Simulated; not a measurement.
# ZnB4: a trial structure relaxed, part 3 of 3

The task: take a trial cell of ZnB4 to zero force and stress.

DFT PBE, scalar-relativistic, plane waves, PAW.

## Step 4: Full relaxation

The end of the coarse run is made exact in the group found at a tolerance of 0.06 Å and reduced to its primitive cell.

Input file input.yaml:

```yaml
crystal:
  lattice:
    - [-1.530828978, 1.530828978, 4.0242891681]
    - [1.530828978, -1.530828978, 4.0242891681]
    - [1.530828978, 1.530828978, -4.0242891681]
  atoms:
    - { symbol: Zn, position: [0.0, 0.0, 0.0] }
    - { symbol: B, position: [0.3827344496, 0.3827344496, 0.0] }
    - { symbol: B, position: [0.6172655504, 0.6172655504, 0.0] }
    - { symbol: B, position: [0.75, 0.25, 0.5] }
    - { symbol: B, position: [0.25, 0.75, 0.5] }
basis:
  ecutwfc: 420
kpoints:
  mp_grid: { grid: [18, 18, 18] }
hamiltonian:
  xc: pbe
scf:
  occupations: { method: gaussian, width: 0.1 }
output:
  forces: true
  stress: true
  eigenvalues: true
relax:
  adjacent_minimum: "off"
  f_tol: 0.01
  max_steps: 80
  cell: { stress_tol: 0.05 }
```

Run with:

```
> dft run input.yaml --threads 1 --pin off --max-ram 2560MiB --backend cpu --events-out ev --progress --plain --runs-dir out
```

Standard output:

```text
Warning: RAYON_NUM_THREADS=1 ignored (pool sized by the plan → 1); use --threads N
basis.fft_grid_basis auto: the FFT boxes are laid along the combinations [[1, 0, 1], [0, 1, 1], [0, 0, 1]] of the cell's own vectors, 3.062, 3.062 and 4.570 Å long. The dense box has 24×24×32 points. Along the cell's own vectors, as sized, it would have 32×32×32, 1.78 times as many. Of the 16 symmetry operations that the crystal satisfies within crystal.symmetry.tolerance (time reversal apart; of a slab, those that keep its plane) the dense box along the cell's own vectors carries 16, and the one as laid loses 12 of those. basis.fft_grid_basis: typed keeps the cell's own vectors: state it where this run's energies or levels are differenced outside the engine with another run's, or held beside a run that keeps those vectors.
Engine: dft, aarch64-unknown-linux-gnu
Pseudopotentials: kind: paw
Pseudopotential: Zn, paw, valence charge 12, recommended cutoff 420 eV (normal), Zn.paw
Pseudopotential: B, paw, valence charge 3, recommended cutoff 420 eV (normal), B.paw
Functional definition: PBE
  parameter kappa = 0.804
  parameter beta = 0.06672455060314922
  exchange = pbe_x(kappa = kappa, mu = beta*pi^2/3)
  correlation = pbe_c(beta = beta)
Crystal: 5 atoms, lattice volume = 37.723 Å³
Basis set: ecut = 420 eV, 737 PW (Γ), FFT grids on a1+a3, a2+a3, a3, exchange–correlation on 48×48×64 points (8 copies of the dense FFT grid, shifted against one another)
Bands: 17, of which v1, the nominal top of the filled ones, is band 12 counted from 1 (11 counted from 0)
Symmetry: 16 space group operations
Space group: I4/mmm (ITA 139), of the structure as read, at distance tolerance 3.4e-5 Å
k-points: 480 of 5832
Non-local potential: Zn, projectors of the file, l = 0: 2, l = 1: 2, l = 2: 3, l = 3: 1
Non-local potential: B, projectors of the file, l = 0: 2, l = 1: 2, l = 2: 1
PAW form: soft (Blöchl's): semilocal exchange-correlation on the pseudo side does not see the compensation charge
PAW one-centre angular grid: Zn, 590 points (default); XC on 64 Gauss nodes
PAW one-centre angular grid: B, 110 points (default); XC on 64 Gauss nodes
Initial density: superposition of atomic densities (neutral atoms: chi_scale 0, normalization atom), corrected by the library's trained network
Initial wavefunctions: pseudopotential atomic-orbital guess
Functional: x = pbe(κ = 0.804, μ = 0.2195149727645171), c = pbe(β = 0.06672455060314922)
SCF iter   1: F=—  HF=-3939.989618 eV  |F-HF|=—  |Δ(HF+E_count)|=         —  Δρ=7.73e-3  dr2=1.72e-2  ethr=1.77e-3  ⟨swp⟩=5.6  Hψ=41192  notcnv=0
preconditioner: auto → Kerker (q_TF=auto, 2.530 Å⁻¹)  [metal: Δε(μ)=0.001 eV  Ē_g=11.687 eV  σ=0.100 eV  W_gap=0.01  n_scr=10 (ndim 8)  ℏωp=29.6 eV  f_vac=0.000  D(μ)=0.60/eV (n_scr^D=2)]
SCF iter   2: F=—  HF=-3939.986739 eV  |F-HF|=—  |Δ(HF+E_count)|=   2.88e-3  Δρ=3.33e-3  dr2=4.16e-3  ethr=7.18e-5  ⟨swp⟩=2.0  Hψ=15712  notcnv=0
SCF iter   3: F=—  HF=-3939.986120 eV  |F-HF|=—  |Δ(HF+E_count)|=   6.19e-4  Δρ=2.20e-3  dr2=8.46e-4  ethr=1.74e-5  ⟨swp⟩=2.0  Hψ=12391  notcnv=0
SCF iter   4: F=—  HF=-3939.985676 eV  |F-HF|=—  |Δ(HF+E_count)|=   4.44e-4  Δρ=3.43e-4  dr2=4.23e-5  ethr=3.52e-6  ⟨swp⟩=2.1  Hψ=12413  notcnv=0
SCF iter   5: F=—  HF=-3939.985674 eV  |F-HF|=—  |Δ(HF+E_count)|=   1.51e-6  Δρ=8.84e-5  dr2=3.85e-6  ethr=1.76e-7  ⟨swp⟩=2.5  Hψ=13249  notcnv=0
SCF iter   6: F=-3939.985673 eV  HF=-3939.985673 eV  |F-HF|=3.66e-8  |Δ(HF+E_count)|=   1.04e-6  Δρ=1.33e-5  dr2=3.99e-8  ethr=4.17e-10  ⟨swp⟩=5.5  Hψ=38510  notcnv=0
the search or the solves at the SCF's close seem to have found levels that the self-consistency loop had missed (the run counts 1). By its estimate they hold under 1e-12 electrons; where the run keeps them, the occupations were computed again with them
SCF 1 converged in 6 iterations: F = -3939.985673 eV  dr2 = 3.99e-8
relax step   1: F+E_penalty+E_count = -3939.98567328 eV  Δ(F+E_penalty+E_count) = +0.000e0 eV  max|allowed force component| = 7.885e-2 eV/Å  Δτ_max = 0.0000 Å  P = -0.113 GPa  Ω = 37.723 Å³  (6 SCF iters, dr2 threshold 1.00e-7 eV, accepted)
Crystal: 5 atoms, lattice volume = 37.702 Å³
Initial density: handed on by an earlier stage of this run
Initial wavefunctions: those handed on with the density
iter 1 solved again at ethr=1.70e-7 eV; its pass at ethr=3.10e-3 eV (dr2=4.09e-5 eV) is discarded
SCF iter   1: F=—  HF=-3939.986015 eV  |F-HF|=—  |Δ(HF+E_count)|=         —  Δρ=2.85e-4  dr2=4.24e-5  ethr=1.70e-7  ⟨swp⟩=2.2  Hψ=46845  notcnv=0
preconditioner: auto → Kerker (q_TF=auto, 2.530 Å⁻¹)  [metal: Δε(μ)=0.005 eV  Ē_g=11.704 eV  σ=0.100 eV  W_gap=0.03  n_scr=10 (ndim 8)  ℏωp=29.6 eV  f_vac=0.000  D(μ)=0.59/eV (n_scr^D=2)]
SCF iter   2: F=—  HF=-3939.986012 eV  |F-HF|=—  |Δ(HF+E_count)|=   3.68e-6  Δρ=1.62e-4  dr2=1.49e-5  ethr=1.70e-7  ⟨swp⟩=1.0  Hψ=8160  notcnv=0
SCF iter   3: F=-3939.986007 eV  HF=-3939.986007 eV  |F-HF|=5.22e-7  |Δ(HF+E_count)|=   4.13e-6  Δρ=3.22e-5  dr2=2.80e-7  ethr=2.08e-9  ⟨swp⟩=3.7  Hψ=36872  notcnv=0
SCF 2 converged in 3 iterations: F = -3939.986007 eV  dr2 = 2.80e-7
relax step   2: F+E_penalty+E_count = -3939.98600695 eV  Δ(F+E_penalty+E_count) = -3.337e-4 eV  max|allowed force component| = 1.489e-2 eV/Å  Δτ_max = 0.0021 Å  P = -0.044 GPa  Ω = 37.702 Å³  energy of the carried Pulay correction = +4.170e-5 eV  (3 SCF iters, dr2 threshold 5.00e-7 eV, accepted)
Crystal: 5 atoms, lattice volume = 37.699 Å³
iter 1 solved again at ethr=2.79e-8 eV; its pass at ethr=3.10e-3 eV (dr2=6.70e-6 eV) is discarded
SCF iter   1: F=—  HF=-3939.986063 eV  |F-HF|=—  |Δ(HF+E_count)|=         —  Δρ=1.15e-4  dr2=6.83e-6  ethr=2.79e-8  ⟨swp⟩=2.2  Hψ=46174  notcnv=0
preconditioner: auto → Kerker (q_TF=auto, 2.530 Å⁻¹)  [metal: Δε(μ)=0.003 eV  Ē_g=11.703 eV  σ=0.100 eV  W_gap=0.02  n_scr=10 (ndim 8)  ℏωp=29.6 eV  f_vac=0.000  D(μ)=0.59/eV (n_scr^D=2)]
SCF iter   2: F=—  HF=-3939.986065 eV  |F-HF|=—  |Δ(HF+E_count)|=   1.48e-6  Δρ=6.80e-5  dr2=2.15e-6  ethr=2.79e-8  ⟨swp⟩=2.3  Hψ=13130  notcnv=0
SCF iter   3: F=—  HF=-3939.986064 eV  |F-HF|=—  |Δ(HF+E_count)|=   4.92e-7  Δρ=3.82e-5  dr2=4.06e-7  ethr=8.95e-9  ⟨swp⟩=2.0  Hψ=12828  notcnv=0
SCF iter   4: F=-3939.986064 eV  HF=-3939.986064 eV  |F-HF|=8.50e-9  |Δ(HF+E_count)|=   2.70e-7  Δρ=7.01e-6  dr2=1.52e-8  ethr=1.62e-9  ⟨swp⟩=4.9  Hψ=35808  notcnv=0
SCF 3 converged in 4 iterations: F = -3939.986064 eV  dr2 = 1.52e-8
relax step   3: F+E_penalty+E_count = -3939.98606409 eV  Δ(F+E_penalty+E_count) = -5.714e-5 eV  max|allowed force component| = 1.577e-2 eV/Å  Δτ_max = 0.0002 Å  P = -0.024 GPa  Ω = 37.699 Å³  energy of the carried Pulay correction = +4.854e-5 eV  (4 SCF iters, dr2 threshold 3.89e-7 eV, accepted)
Crystal: 5 atoms, lattice volume = 37.690 Å³
iter 1 solved again at ethr=8.31e-8 eV; its pass at ethr=3.10e-3 eV (dr2=1.99e-5 eV) is discarded
SCF iter   1: F=—  HF=-3939.986105 eV  |F-HF|=—  |Δ(HF+E_count)|=         —  Δρ=1.83e-4  dr2=1.99e-5  ethr=8.31e-8  ⟨swp⟩=1.2  Hψ=41068  notcnv=0
preconditioner: auto → Kerker (q_TF=auto, 2.531 Å⁻¹)  [metal: Δε(μ)=0.003 eV  Ē_g=11.705 eV  σ=0.100 eV  W_gap=0.01  n_scr=10 (ndim 8)  ℏωp=29.6 eV  f_vac=0.000  D(μ)=0.59/eV (n_scr^D=2)]
SCF iter   2: F=—  HF=-3939.986104 eV  |F-HF|=—  |Δ(HF+E_count)|=   1.20e-6  Δρ=1.05e-4  dr2=6.43e-6  ethr=8.31e-8  ⟨swp⟩=1.0  Hψ=8160  notcnv=0
SCF iter   3: F=—  HF=-3939.986102 eV  |F-HF|=—  |Δ(HF+E_count)|=   2.20e-6  Δρ=1.55e-5  dr2=7.98e-8  ethr=2.68e-8  ⟨swp⟩=2.2  Hψ=11686  notcnv=0
SCF iter   4: F=—  HF=-3939.986102 eV  |F-HF|=—  |Δ(HF+E_count)|=   2.44e-8  Δρ=1.41e-5  dr2=4.40e-8  ethr=1.86e-10  ⟨swp⟩=4.8  Hψ=32937  notcnv=0
SCF iter   5: F=-3939.986102 eV  HF=-3939.986102 eV  |F-HF|=4.81e-9  |Δ(HF+E_count)|=   2.37e-8  Δρ=4.08e-6  dr2=4.40e-9  ethr=1.83e-10  ⟨swp⟩=4.0  Hψ=25601  notcnv=0
SCF 4 converged in 5 iterations: F = -3939.986102 eV  dr2 = 4.40e-9
relax step   4: F+E_penalty+E_count = -3939.98610154 eV  Δ(F+E_penalty+E_count) = -3.745e-5 eV  max|allowed force component| = 7.652e-4 eV/Å  Δτ_max = 0.0008 Å  P = +0.013 GPa  Ω = 37.690 Å³  energy of the carried Pulay correction = +6.531e-5 eV  (5 SCF iters, dr2 threshold 4.47e-8 eV, accepted)
Initial wavefunctions: pseudopotential atomic-orbital guess (no wavefunctions were taken with the density)
iter 1 solved again at ethr=1.15e-7 eV; its pass at ethr=3.10e-3 eV (dr2=2.76e-5 eV) is discarded
SCF iter   1: F=—  HF=-3939.986026 eV  |F-HF|=—  |Δ(HF+E_count)|=         —  Δρ=5.85e-6  dr2=3.93e-9  ethr=1.15e-7  ⟨swp⟩=3.0  Hψ=60455  notcnv=0
eigensolver tolerance schedule: the retry pair's looser diagonalisation over-reported the residual by 7025.17 of it (diagonalisation noise at 0.35 of the residual, at the tolerance the schedule requests for it); recorded, not acted on — ethr = c·dr2/N_el stays at c = 1.0e-1
preconditioner: auto → Kerker (q_TF=auto, 2.531 Å⁻¹)  [metal: Δε(μ)=0.001 eV  Ē_g=11.705 eV  σ=0.100 eV  W_gap=0.01  n_scr=10 (ndim 8)  ℏωp=29.6 eV  f_vac=0.000  D(μ)=0.59/eV (n_scr^D=2)]
SCF iter   2: F=—  HF=-3939.986030 eV  |F-HF|=—  |Δ(HF+E_count)|=   3.19e-6  Δρ=4.45e-6  dr2=2.98e-9  ethr=1.64e-11  ⟨swp⟩=2.1  Hψ=13916  notcnv=0
SCF iter   3: F=—  HF=-3939.986030 eV  |F-HF|=—  |Δ(HF+E_count)|=  5.54e-10  Δρ=2.16e-6  dr2=6.93e-10  ethr=1.24e-11  ⟨swp⟩=2.1  Hψ=11462  notcnv=0
SCF iter   4: F=—  HF=-3939.986030 eV  |F-HF|=—  |Δ(HF+E_count)|=  4.60e-10  Δρ=5.15e-7  dr2=6.96e-11  ethr=2.89e-12  ⟨swp⟩=2.0  Hψ=13454  notcnv=0
SCF iter   5: F=-3939.986030 eV  HF=-3939.986030 eV  |F-HF|=3.18e-12  |Δ(HF+E_count)|=  2.73e-12  Δρ=1.08e-7  dr2=5.07e-12  ethr=1.00e-12  ⟨swp⟩=4.0  Hψ=25775  notcnv=0
SCF 5 converged in 5 iterations: F = -3939.986030 eV  dr2 = 5.07e-12
relax step   5: F+E_penalty+E_count = -3939.98602961 eV  Δ(F+E_penalty+E_count) = +7.193e-5 eV  max|allowed force component| = 7.819e-4 eV/Å  Δτ_max = 0.0000 Å  P = +0.011 GPa  Ω = 37.690 Å³  stress off target by 1.18e-2 GPa  SCF on the basis re-selected at this cell (its energy is not comparable with the rows above)  (5 SCF iters)
basis re-selected at this cell: Δ(F+E_penalty+E_count) = +7.193e-5 eV, ΔP = -0.002 GPa vs the last step (what re-selecting the basis moved, of the pressure what is left beyond the Pulay correction that the steps carried, after the strain that the cell walked since its last selection, with what the two solves' SCF thresholds leave and, on support functions, any second-order correction that the steps lacked; it is no measure of the basis error at this ecutwfc). This SCF's stress stands 1.18e-2 GPa from its target on what of the cell is left free (relax.cell.stress_tol is 5.00e-2 GPa) and its largest allowed force component is 7.82e-4 eV/Å (relax.f_tol is 1.00e-2 eV/Å): within both
SCF converged after 5 iterations
Free energy (F): -3939.986030 eV
Harris-Foulkes:  -3939.986030 eV  (|F-HF|=3.18e-12)
Internal energy: -3939.983082 eV  (E = F + TS)
E sigma→0 (E₀):  -3939.984556 eV
Entropy (-TS):   -0.002948 eV (-0.590 meV/atom)
Fermi energy:    13.407122 eV
--- Per-component energies (eV) ---
  E_band       = 140.976870
  E_kinetic    = 327.826933
  E_local      = -1667.942726  (includes V_loc(G=0)·N_el)
  E_nonlocal   = 659.162477
  E_hartree    = 718.091710
  E_xc         = -266.895334
  E_vxc        = -206.367870  (∫ρ·V_xc dr)
  E_paw        = -2142.375639  (= ΣΔE_a)
  E_vpaw       = -407.884954  (= ΣTr[D̂ρ^β])
  E_aug_tail   = -0.000353  (compensation charges beyond the density's cutoff)
  E_ewald      = -1567.850148
  E_smearing   = -0.002948  (= −TS)
  E_closure    = -0.000000  (closes the sum)
  Σ components = -3939.986030   (vs F -3939.986030, Δ=0.00e0)
--- Forces (eV/Å), atoms counted from 1 ---
  atom   1  Zn    -0.00000000     0.00000000     0.00000000
  atom   2  B      0.00000000     0.00000000     0.00078192
  atom   3  B      0.00000000     0.00000000    -0.00078192
  atom   4  B     -0.00000000     0.00000000     0.00000000
  atom   5  B     -0.00000000     0.00000000     0.00000000
  max |Σ_I F_I| component: 3.12e-17 eV/Å
--- Stress (GPa, compression-positive) ---
        0.010152      -0.000000      -0.000000
       -0.000000       0.010152      -0.000000
       -0.000000      -0.000000       0.011786
  P = ⅓ Tr σ = 0.0107 GPa (0.107 kbar)
--- Band table (eV; the first three rows and the last of 480) ---
  k-point 0: bands = ["-3.1645", "3.6815", "4.5558", "4.9351", "5.0512", "5.0512", "5.5477", "7.0158", "9.0148", "9.0148", "12.4139", "12.4139", "14.1490", "14.4749", "15.5695", "18.0059", "20.5678"]
  k-point 1: bands = ["-3.0826", "3.7411", "4.4554", "4.9402", "5.0114", "5.2347", "5.5181", "7.0227", "8.6839", "8.8519", "11.9422", "12.1782", "14.4730", "14.9520", "16.1013", "18.2195", "20.0471"]
  k-point 2: bands = ["-2.8376", "3.9088", "4.3040", "4.8919", "4.9569", "5.4291", "5.6330", "7.0543", "7.9341", "8.4772", "11.0058", "11.6253", "15.3292", "16.1271", "17.1984", "17.6788", "19.9763"]
  k-point 479: bands = ["-2.0179", "-0.0528", "4.9244", "5.1173", "5.3533", "5.3533", "5.5505", "7.6460", "7.6460", "11.2142", "13.8999", "14.9680", "15.8857", "15.8857", "16.2182", "16.9667", "18.4118"]
--- Relaxed structure (4 steps of the walk, 4 accepted, 1 SCFs on fresh bases) ---
  F+E_penalty+E_count = -3939.98602961 eV   max|allowed force component| = 7.819e-4 eV/Å   (the final SCF, on the basis selected at the relaxed cell)
  cell:  # Å, volume = 37.6904 Å³
    - [-1.5296662339159912, 1.5296662339159912, 4.026958332490925]
    - [1.5296662339159912, -1.5296662339159912, 4.026958332490925]
    - [1.5296662339159912, 1.5296662339159912, -4.026958332490925]
  atoms:
    - { symbol: Zn, position: [1.01030467170435e-20, 1.0103046717043484e-20, -1.4546735985538296e-35] }
    - { symbol: B, position: [0.38312182415407536, 0.38312182415407536, -1.2580960852357448e-35] }
    - { symbol: B, position: [0.6168781758459245, 0.6168781758459245, -1.2580960852357448e-35] }
    - { symbol: B, position: [0.7500000000000001, 0.24999999999999997, 0.5000000000000001] }
    - { symbol: B, position: [0.24999999999999997, 0.7500000000000001, 0.5000000000000001] }
```

Wall time 67 s (1 thread of Arm Neoverse V2, shared host); peak memory 0.56 GiB.

Relaxation path:

| step | energy from step 1 (eV/cell) | largest force component (eV/Å) | pressure (GPa) | volume (Å³) |
| --- | --- | --- | --- | --- |
| 1 | 0.0000 | 0.0789 | -0.11 | 37.72 |
| 2 | -0.0003 | 0.0149 | -0.04 | 37.70 |
| 3 | -0.0004 | 0.0158 | -0.02 | 37.70 |
| 4 | -0.0004 | 0.0008 | 0.01 | 37.69 |
| 5 | -0.0004 | 0.0008 | 0.01 | 37.69 |

Step 1 is the start. Step 5 repeats the geometry before it on a plane-wave basis chosen anew for that cell, so its energy need not be comparable with the rows above.

Lengths and angles in the start's conventional setting:

|  | before | after | change |
| --- | --- | --- | --- |
| a (Å) | 3.062 | 3.059 | -0.1 % |
| b (Å) | 3.062 | 3.059 | -0.1 % |
| c (Å) | 8.049 | 8.054 | +0.1 % |
| volume (Å³/atom) | 7.54 | 7.54 | -0.1 % |
| shortest distance (Å) | 1.867 | 1.868 | +0.1 % |
| space group (0.01 Å) | I4/mmm | I4/mmm | same |

Forces and stress were held to the start's 16 operations: a distortion of lower symmetry was not tested.

## Step 5: Summary of results

The summary covers parts 1 to 3. Changes of volume or cell count from the first structure of part 1.

| quantity | value |
| --- | --- |
| symmetry at the end (tolerance 0.05 Å) | space group I4/mmm (No. 139) |
| conventional cell | a = 3.059 Å, b = 3.059 Å, c = 8.054 Å, α = 90.00°, β = 90.00°, γ = 90.00° |
| volume | 7.54 Å³/atom |
| energy over the elements | +0.54 eV/atom |
| gap on the mesh | none (metal) |

**Reading.** The space group I4/mmm (No. 139) is kept, and the volume per atom shrinks by 21.5 % from the first guess. The formation energy is positive, so the separate elements lie lower. No finished test with a distortion of lower symmetry is shown, so the end may be a saddle point.
